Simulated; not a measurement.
# GaHClOF (SMILES [OH][Ga]([F])[Cl]): CCSD/def2-SVPD

Aim: the vertical electron affinity of GaHClOF at CCSD/def2-SVPD, from 2 runs. 

The calculation is run with an electronic-structure code.

93 further runs of the same task are left out: 93 set aside as unsound or not needed. Runs told in other sessions of the task aren't counted.

### 1 The molecule

GaHClOF: 5 atoms, total charge 0, spin state singlet. SMILES: `[OH][Ga]([F])[Cl]`. Geometry: relaxed at PBE0-D4/def2-TZVP. This is one conformer, not always the lowest.

Bond lengths: O1–Ga2 1.761 Å, Ga2–F3 1.733 Å, Ga2–Cl4 2.115 Å, O1–H5 0.961 Å. Angles: O1–Ga2–F3 117.4°, O1–Ga2–Cl4 124.1°, F3–Ga2–Cl4 118.5°, Ga2–O1–H5 113.2°.

### 2 The energy at CCSD/def2-SVPD

run.yaml

```yaml
crystal:
  periodic: [false, false, false]
  atoms:
    - {symbol: O, position_ang: [-0.411400, -1.212900, 0.567400]}
    - {symbol: Ga, position_ang: [0.024700, 0.194000, -0.397200]}
    - {symbol: F, position_ang: [-0.341800, 0.143700, -2.089800]}
    - {symbol: Cl, position_ang: [0.960300, 1.923100, 0.382300]}
    - {symbol: H, position_ang: [-0.182000, -1.121400, 1.495800]}
basis:
  gaussian: {orbitals: def2-SVPD}
correlation: {method: ccsd, frozen_orbitals: {Cl: 5, F: 1, Ga: 9, H: 0, O: 1}}
accuracy: high
scf: {omitted_lower_state_checks: [cluster_reference, increment]}
```

On the command line:

```sh
$ dft run run.yaml --threads 1 --pin off --max-ram 3480MiB --events-out events.jsonl --progress --plain --runs-dir runs
```

Log, shortened:

```text
Warning: RAYON_NUM_THREADS=1 ignored (pool sized by the plan → 1); use --threads N
Functional definition: HF
  name "HF"
[...]
2245 factors; integrals over basis functions are off by at most 4.4e-9 eV
[...]
mean field -69586.45624792 eV, -2557.2550997171 hartree, gradient 1.3e-8 eV, S^2 0.000000; 0 other end points of the search recorded, 0 dependent functions left out
16 core orbitals not correlated: weight in the atoms' cores, before any rotation towards them, 1.000 or more for the frozen orbitals, at most 0.000 for the correlated occupied ones
reference -69586.45624792 eV, -2557.2550997171 hartree; 17, 17 occupied and 86, 86 virtual orbitals, 2245 factors
second order -20.47192595 eV of doubles, -0.00000000 eV of singles
cycle   1  -19.89543044 eV  change    5.8e-1 eV  update   1.2e-1
[...]
cycle  20  -20.53778340 eV  change   -1.9e-9 eV  update   2.8e-9
Total energy: -69606.99403132 eV, -2558.0098493359 hartree
Checks for a lower state left out: cluster_reference, increment
```

It took 48 s on 1 thread of Arm Neoverse V2, shared host; peak memory 1 GiB.

### 3 The doublet anion at the same level

input.yaml

```yaml
crystal:
  periodic: [false, false, false]
  atoms:
    - {symbol: O, position_ang: [-0.411400, -1.212900, 0.567400]}
    - {symbol: Ga, position_ang: [0.024700, 0.194000, -0.397200]}
    - {symbol: F, position_ang: [-0.341800, 0.143700, -2.089800]}
    - {symbol: Cl, position_ang: [0.960300, 1.923100, 0.382300]}
    - {symbol: H, position_ang: [-0.182000, -1.121400, 1.495800]}
basis:
  gaussian: {orbitals: def2-SVPD}
total_charge: -1
magnetization: {spin_polarized: true, initial_magnetization: 1}
correlation: {method: ccsd, frozen_orbitals: {Cl: 5, F: 1, Ga: 9, H: 0, O: 1}}
accuracy: high
scf: {omitted_lower_state_checks: [cluster_reference, increment]}
```

On the command line:

```sh
$ dft run input.yaml --threads 1 --pin off --max-ram 3480MiB --events-out events.jsonl --progress --plain --runs-dir runs
```

Log, shortened:

```text
Warning: RAYON_NUM_THREADS=1 ignored (pool sized by the plan → 1); use --threads N
[... 2 set-up lines as earlier in the session ...]
[...]
2246 factors; integrals over basis functions are off by at most 4.4e-9 eV
[...]
mean field -69585.85680377 eV, -2557.2330705507 hartree, gradient 3.4e-8 eV, S^2 0.753338; 2 other end points of the search recorded, 0 dependent functions left out
16 core orbitals not correlated: weight in the atoms' cores, before any rotation towards them, 1.000 or more for the frozen orbitals, at most 0.000 for the correlated occupied ones
reference -69585.85680377 eV, -2557.2330705507 hartree; 18, 17 occupied and 85, 86 virtual orbitals, 2246 factors
second order -21.05003270 eV of doubles, -0.00000000 eV of singles
cycle   1  -20.38733901 eV  change    6.6e-1 eV  update   1.3e-1
[...]
cycle  27  -21.08877100 eV  change    1.9e-9 eV  update   2.1e-9
Total energy: -69606.94557477 eV, -2558.0080685904 hartree
Checks for a lower state left out: cluster_reference, increment
```

It took 4 min on 1 thread of Arm Neoverse V2, shared host; peak memory 2.3 GiB.

### 4 Summary of results

Level: CCSD/def2-SVPD, 16 core orbitals frozen.

```
                                                     quantity           value
                                singlet GaHClOF: total energy  -2558.00985 Eh
singlet GaHClOF: correlation energy (16 core orbitals frozen)      -754.7 mEh
                               singlet GaHClOF: T1 diagnostic           0.015
                                  doublet anion: total energy  -2558.00807 Eh
  doublet anion: correlation energy (16 core orbitals frozen)      -775.0 mEh
             doublet anion: ⟨S²⟩ of the reference determinant           0.753
                                 doublet anion: T1 diagnostic           0.019
            vertical electron affinity (to the doublet anion)       -0.048 eV
```

What this shows: The anion lies 0.05 eV (1.1 kcal/mol) above the neutral: the electron isn't bound at this level, and such a value depends on the basis.
